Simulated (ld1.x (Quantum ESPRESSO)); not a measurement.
# An ultrasoft potential for Yb, from input to tests, part 2 of 2

Do these settings give a usable potential? It is generated, then checked for transferability, scattering, ghosts and hardness.

ld1.x (Quantum ESPRESSO) 7.5; PBE, scalar-relativistic. Earlier steps stand in the parts before.

### Step 3. Configuration tests

File Yb.test.in:

```
 &input
   title='Yb', zed=70., rel=1, dft='PBE', iswitch=2,
   config='[Xe] 4f14 5d0 6s1 6p1'
 /
 &test
   file_pseudo='Yb.UPF', nconf=8,
   configts(1)='4f14 5s2 5p6 5d0 6s1 6p1',
   configts(2)='4f14 5s2 5p6 5d0 6s2 6p0',
   configts(3)='4f14 5s2 5p6 5d0 6s1 6p0',
   configts(4)='4f14 5s2 5p6 5d0 6s0 6p0',
   configts(5)='4f14 5s2 5p5 5d0 6s2 6p0',
   configts(6)='4f14 5s2 5p6 5d0.5 6s1.5 6p0',
   configts(7)='4f13 5s2 5p6 5d1 6s2 6p0',
   configts(8)='4f14 5s2 5p6 5d1 6s1 6p0'
 /
```

The run is started by

```bash
ld1.x < Yb.test.in > Yb.test.out
```

Yb.test.out, the pseudopotential blocks, each with the warnings that came before it:

```text
     ---------------------- Testing the pseudopotential ----------------------

     Yb
     scalar relativistic calculation

     atomic number is 70.00   valence charge is 24.00
     dft =PBE   lsd =0 sic =0 latt =0  beta=0.20 tr2=1.0E-14
     mesh =1269 r(mesh) =  99.63413 xmin = -7.00 dx = 0.01250

     n l     nl             e AE (Ry)        e PS (Ry)    De AE-PS (Ry)
     4 3     4F   1(14.00)       -0.33766       -0.33763       -0.00003
     1 0     5S   1( 2.00)       -4.15744       -4.15741       -0.00003
     2 1     5P   1( 6.00)       -2.13514       -2.13511       -0.00003
     3 2     5D   1( 0.00)       -0.12793       -0.12792       -0.00001
     2 0     6S   1( 1.00)       -0.35422       -0.35421       -0.00001
     3 1     6P   1( 1.00)       -0.13168       -0.13168       -0.00000

     eps = 6.2E-15  iter = 11

     Etot =  -28119.403492 Ry,  -14059.701746 Ha, -382583.974716 eV
     Etotps =  -617.760303 Ry,    -308.880151 Ha,   -8405.057102 eV

     Ekin =     136.996239 Ry,      68.498119 Ha,    1863.928786 eV
     Encl =    -979.909671 Ry,    -489.954835 Ha,  -13332.350267 eV
     Ehrt =     484.785563 Ry,     242.392782 Ha,    6595.843606 eV
     Ecxc =    -184.013267 Ry,     -92.006633 Ha,   -2503.628038 eV
     (Ecc =    -113.702063 Ry,     -56.851031 Ha,   -1546.995371 eV)
     Epseu=     -75.619168 Ry,     -37.809584 Ha,   -1028.851189 eV

     ---------------------- End of pseudopotential test ----------------------

     ---------------------- Testing the pseudopotential ----------------------

     Yb
     [...]
     n l     nl             e AE (Ry)        e PS (Ry)    De AE-PS (Ry)
     4 3     4F   1(14.00)       -0.22136       -0.21883       -0.00253
     1 0     5S   1( 2.00)       -4.03678       -4.03834        0.00157
     2 1     5P   1( 6.00)       -2.01541       -2.01706        0.00165
     3 2     5D   1( 0.00)       -0.04894       -0.04966        0.00073
     2 0     6S   1( 2.00)       -0.28800       -0.28816        0.00016
     3 1     6P   1( 0.00)       -0.08127       -0.08137        0.00010

     eps = 4.3E-15  iter = 13

     Etot =  -28119.618122 Ry,  -14059.809061 Ha, -382586.894904 eV
     Etotps =  -617.975076 Ry,    -308.987538 Ha,   -8407.979235 eV
     dEtot_ae =      -0.214630 Ry
     dEtot_ps =      -0.214773 Ry,   Delta E=       0.000143 Ry

     [...]
     ---------------------- End of pseudopotential test ----------------------

     ---------------------- Testing the pseudopotential ----------------------

     Yb
     [...]
     n l     nl             e AE (Ry)        e PS (Ry)    De AE-PS (Ry)
     4 3     4F   1(14.00)       -0.71593       -0.71265       -0.00328
     1 0     5S   1( 2.00)       -4.53711       -4.53828        0.00117
     2 1     5P   1( 6.00)       -2.51482       -2.51517        0.00036
     3 2     5D   1( 0.00)       -0.47471       -0.47494        0.00024
     2 0     6S   1( 1.00)       -0.68165       -0.68174        0.00009
     3 1     6P   1( 0.00)       -0.40642       -0.40677        0.00035

     eps = 7.0E-15  iter =  9

     Etot =  -28119.138079 Ry,  -14059.569039 Ha, -382580.363581 eV
     Etotps =  -617.494682 Ry,    -308.747341 Ha,   -8401.443145 eV
     dEtot_ae =       0.265414 Ry
     dEtot_ps =       0.265621 Ry,   Delta E=      -0.000207 Ry

     [...]
     ---------------------- End of pseudopotential test ----------------------

     ---------------------- Testing the pseudopotential ----------------------

     Yb
     [...]
     n l     nl             e AE (Ry)        e PS (Ry)    De AE-PS (Ry)
     4 3     4F   1(14.00)       -1.29606       -1.29251       -0.00355
     1 0     5S   1( 2.00)       -5.12455       -5.12509        0.00054
     2 1     5P   1( 6.00)       -3.09810       -3.09666       -0.00144
     3 2     5D   1( 0.00)       -0.98342       -0.98316       -0.00026
     2 0     6S   1( 0.00)       -1.12126       -1.12128        0.00002
     3 1     6P   1( 0.00)       -0.76823       -0.76952        0.00129

     eps = 8.9E-15  iter = 11

     Etot =  -28118.238053 Ry,  -14059.119027 Ha, -382568.118113 eV
     Etotps =  -616.594242 Ry,    -308.297121 Ha,   -8389.192036 eV
     dEtot_ae =       1.165439 Ry
     dEtot_ps =       1.166061 Ry,   Delta E=      -0.000622 Ry

     [...]
     ---------------------- End of pseudopotential test ----------------------

     Warning: n=4, l=3 expected 0 nodes, found 1
     ---------------------- Testing the pseudopotential ----------------------

     Yb
     [...]
     n l     nl             e AE (Ry)        e PS (Ry)    De AE-PS (Ry)
     4 3     4F   1(14.00)       -1.10485       -1.12212        0.01727  !
     1 0     5S   1( 2.00)       -4.92390       -4.93093        0.00703  !
     2 1     5P   1( 5.00)       -2.86278       -2.86715        0.00436
     3 2     5D   1( 0.00)       -0.67359       -0.67670        0.00311
     2 0     6S   1( 2.00)       -0.80129       -0.80066       -0.00063
     3 1     6P   1( 0.00)       -0.47919       -0.48059        0.00140

     eps = 9.3E-15  iter = 14

     Etot =  -28117.193437 Ry,  -14058.596719 Ha, -382553.905384 eV
     Etotps =  -615.545400 Ry,    -307.772700 Ha,   -8374.921809 eV
     dEtot_ae =       2.210055 Ry
     dEtot_ps =       2.214903 Ry,   Delta E=      -0.004848 Ry

     [...]
     ---------------------- End of pseudopotential test ----------------------

     ---------------------- Testing the pseudopotential ----------------------

     Yb
     [...]
     n l     nl             e AE (Ry)        e PS (Ry)    De AE-PS (Ry)
     4 3     4F   1(14.00)       -0.21011       -0.20090       -0.00921  !
     1 0     5S   1( 2.00)       -4.02288       -4.02098       -0.00190
     2 1     5P   1( 6.00)       -2.00351       -2.00299       -0.00052
     3 2     5D   1( 0.50)       -0.04912       -0.04937        0.00025
     2 0     6S   1( 1.50)       -0.28889       -0.28919        0.00030
     3 1     6P   1( 0.00)       -0.08650       -0.08648       -0.00001

     eps = 4.4E-15  iter = 16

     Etot =  -28119.498494 Ry,  -14059.749247 Ha, -382585.267282 eV
     Etotps =  -617.855466 Ry,    -308.927733 Ha,   -8406.351859 eV
     dEtot_ae =      -0.095002 Ry
     dEtot_ps =      -0.095163 Ry,   Delta E=       0.000161 Ry

     [...]
     ---------------------- End of pseudopotential test ----------------------

     BEWARE! Errors in PS-KS equations
     Warning: n=1, l=0 expected 0 nodes, found 1
     Warning: n=2, l=1 expected 0 nodes, found 1
     Warning: n=3, l=2 expected 0 nodes, found 2
     ---------------------- Testing the pseudopotential ----------------------

     Yb
     [...]
     n l     nl             e AE (Ry)        e PS (Ry)    De AE-PS (Ry)
     4 3     4F   1(13.00)       -0.70649       -1.37849        0.67200  !
     1 0     5S   1( 2.00)       -4.36142       -5.01712        0.65570  !
     2 1     5P   1( 6.00)       -2.27997       -2.94767        0.66769  !
     3 2     5D   1( 1.00)       -0.13672       -0.13672        0.00000
     2 0     6S   1( 2.00)       -0.33616       -0.80436        0.46820  !
     3 1     6P   1( 0.00)       -0.09848       -0.07582       -0.02266  !

     eps = 5.0E-15  iter = 45

     Etot =  -28119.247771 Ry,  -14059.623885 Ha, -382581.856019 eV
     Etotps =  -617.342555 Ry,    -308.671278 Ha,   -8399.373358 eV
     dEtot_ae =       0.155721 Ry
     dEtot_ps =       0.417747 Ry,   Delta E=      -0.262026 Ry

     [...]
     ---------------------- End of pseudopotential test ----------------------

     ---------------------- Testing the pseudopotential ----------------------

     Yb
     [...]
     n l     nl             e AE (Ry)        e PS (Ry)    De AE-PS (Ry)
     4 3     4F   1(14.00)       -0.20551       -0.19055       -0.01496  !
     1 0     5S   1( 2.00)       -4.01598       -4.01124       -0.00474
     2 1     5P   1( 6.00)       -1.99837       -1.99620       -0.00217
     3 2     5D   1( 1.00)       -0.05280       -0.05287        0.00006
     2 0     6S   1( 1.00)       -0.29286       -0.29349        0.00063
     3 1     6P   1( 0.00)       -0.09301       -0.09306        0.00005

     eps = 3.3E-15  iter = 20

     Etot =  -28119.378628 Ry,  -14059.689314 Ha, -382583.636425 eV
     Etotps =  -617.735333 Ry,    -308.867667 Ha,   -8404.717378 eV
     dEtot_ae =       0.024864 Ry
     dEtot_ps =       0.024969 Ry,   Delta E=      -0.000105 Ry

     [...]
     ---------------------- End of pseudopotential test ----------------------
```

1 test gave no usable energy difference (4f13 5s2 5p6 5d1 6s2 6p0).

The tests as a table, with energies relative to 4f14 5s2 5p6 5d0 6s1 6p1. A star marks tests that logged a warning.

| valence configuration | charge | ΔE all-electron (eV) | error AE − PS (meV) |
| --- | --- | --- | --- |
| 4f14 5s2 5p6 5d0 6s2 6p0 | 0 | -2.920 | +1.9 |
| 4f14 5s2 5p6 5d0 6s1 6p0 | +1 | 3.611 | -2.8 |
| 4f14 5s2 5p6 5d0 6s0 6p0 | +2 | 15.857 | -8.5 |
| 4f14 5s2 5p5 5d0 6s2 6p0 * | +1 | 30.069 | -66 |
| 4f14 5s2 5p6 5d0.5 6s1.5 6p0 | 0 | -1.293 | +2.2 |
| 4f14 5s2 5p6 5d1 6s1 6p0 | 0 | 0.338 | -1.4 |

### Step 4. Does it scatter like the atom?

Taken from the files of the generation run. The phase is arctan(r·u′/u) with u = r·R, unwrapped, with energies in Ry. A pole is an energy at which the radial function vanishes at the test radius. The pseudo phase is shifted by a multiple of π to meet the all-electron one at the reference energy. Levels narrower than the energy grid can be missing from the poles. The last column is the largest difference on the grid between −1 and +1 Ry.

| channel | radius (bohr) | reference (Ry) | poles AE | poles PS | window around the reference with phases within 0.05 rad (Ry) | largest difference near zero (rad) |
| --- | --- | --- | --- | --- | --- | --- |
| s | 3.18 | -0.35 | -4.14, 1.31 | -4.14, 1.31 | below 3.6 | 0.000 |
| p | 3.18 | -0.13 | -2.08, 2.50 | -2.08, 2.47 | below 4.3 | 0.002 |
| d | 3.18 | -0.13 | 0.42, 4.66 | 0.42, 4.75 | the whole range | 0.000 |
| f | 3.18 | -0.34 | -0.32, 2.96 | -0.32, 2.97 | below 4.5 | 0.000 |

Phases (rad) along the scan:

| E (Ry) | p AE | p PS | f AE | f PS |
| --- | --- | --- | --- | --- |
| -6.00 | 1.436 | 1.436 | 1.448 | 1.448 |
| -5.48 | 1.429 | 1.429 | 1.443 | 1.443 |
| -4.96 | 1.420 | 1.420 | 1.438 | 1.438 |
| -4.44 | 1.410 | 1.410 | 1.431 | 1.431 |
| -3.92 | 1.397 | 1.397 | 1.423 | 1.423 |
| -3.40 | 1.379 | 1.379 | 1.414 | 1.414 |
| -2.88 | 1.349 | 1.349 | 1.403 | 1.403 |
| -2.36 | 1.236 | 1.236 | 1.389 | 1.389 |
| -1.84 | -1.745 | -1.745 | 1.371 | 1.371 |
| -1.32 | -1.830 | -1.830 | 1.346 | 1.346 |
| -0.80 | -1.918 | -1.918 | 1.307 | 1.307 |
| -0.28 | -2.096 | -2.096 | -1.779 | -1.778 |
| 0.24 | -2.701 | -2.701 | -1.952 | -1.952 |
| 0.76 | -4.035 | -4.037 | -2.180 | -2.180 |
| 1.28 | -4.468 | -4.470 | -3.095 | -3.094 |
| 1.80 | -4.614 | -4.616 | -4.274 | -4.272 |
| 2.32 | -4.691 | -4.695 | -4.570 | -4.569 |
| 2.84 | -4.747 | -4.752 | -4.692 | -4.690 |
| 3.36 | -4.797 | -4.807 | -4.775 | -4.771 |
| 3.88 | -4.856 | -4.877 | -4.863 | -4.853 |
| 4.40 | -4.945 | -5.006 | -5.016 | -4.983 |
| 4.92 | -5.148 | -5.465 | -5.617 | -5.380 |

### Step 5. Plane-wave convergence, by spherical Bessel functions

This step uses the generator's waves and projectors in a separate script. Basis: spherical Bessel functions vanishing at 20 bohr, q² up to the cutoff; potential fixed at the reference.

All-electron valence levels (Ry): 5s -4.1574, 6s -0.3542, 5p -2.1351, 6p -0.1317, 5d -0.1279, 4f -0.3377. The lowest levels of each channel (Ry) by cutoff; the last column sums, over occupied levels, occupation times the distance from the level at 400 Ry. A positive value at high cutoff is not a bound level.

```
cutoff (Ry)     s #1     s #2     p #1     p #2     d #1     f #1  Σ f·Δε (mRy)
          8  -4.1409  -0.3185  -2.0666  -0.1140  -0.1222   0.0745        6268.1
         21  -4.1573  -0.3538  -2.1347  -0.1299  -0.1279   0.0745        5775.2
         45  -4.1574  -0.3542  -2.1351  -0.1317  -0.1279   0.0744        5769.8
         90  -4.1574  -0.3542  -2.1351  -0.1317  -0.1279  -0.3274         144.5
        160  -4.1574  -0.3542  -2.1351  -0.1317  -0.1279  -0.3374           3.8
        230  -4.1574  -0.3542  -2.1351  -0.1317  -0.1279  -0.3376           0.8
        300  -4.1574  -0.3542  -2.1351  -0.1317  -0.1279  -0.3377           0.3
        400  -4.1574  -0.3542  -2.1351  -0.1317  -0.1279  -0.3377           0.0
```

The sum stays within 10 mRy from 160 Ry and within 1 mRy from 230 Ry. The sum leaves out empty levels, which can need more. Ghost test: no level below the all-electron spectrum of its channel (s, p, d, f tested).

### Step 6. Summary of results

What follows sums up all 2 parts.

| quantity | value |
| --- | --- |
| cutoffs for 10 and 1 mRy, occupied levels | 160 Ry and 230 Ry |
| bound ghosts | none found |
| largest test error (AE − PS) | -66 meV, for 4f14 5s2 5p5 5d0 6s2 6p0 (one of 2 tests with a warning) (1 test unsolved) |
| largest phase difference near zero energy, channels read | 0.002 rad |
| lowest eigenvalue of the overlap (Bessel basis) | 0.075 (s) |
| density cutoff estimated by the generator | 853 Ry |

In words: The worst unpolarised test, 4f14 5s2 5p5 5d0 6s2 6p0, is off by 66 meV on 30.1 eV; by total energies transferability rates as fair where solved. Of the tests 1 gave no usable energy difference, which is a warning in itself. The potential is very hard: the looser tolerance needs 160 Ry. The slowest occupied level is 4f: taken alone it needs 160 Ry to come within 1 mRy, against 25 Ry for 6p. It is free of bound ghosts as far as tested. Near zero energy the phases of the channels with partial waves agree within 0.002 rad. All of this concerns the isolated atom, not yet a solid.

The run behind this took 3.9 s of wall time on one thread of Arm Neoverse V1. The machine was shared with other jobs.
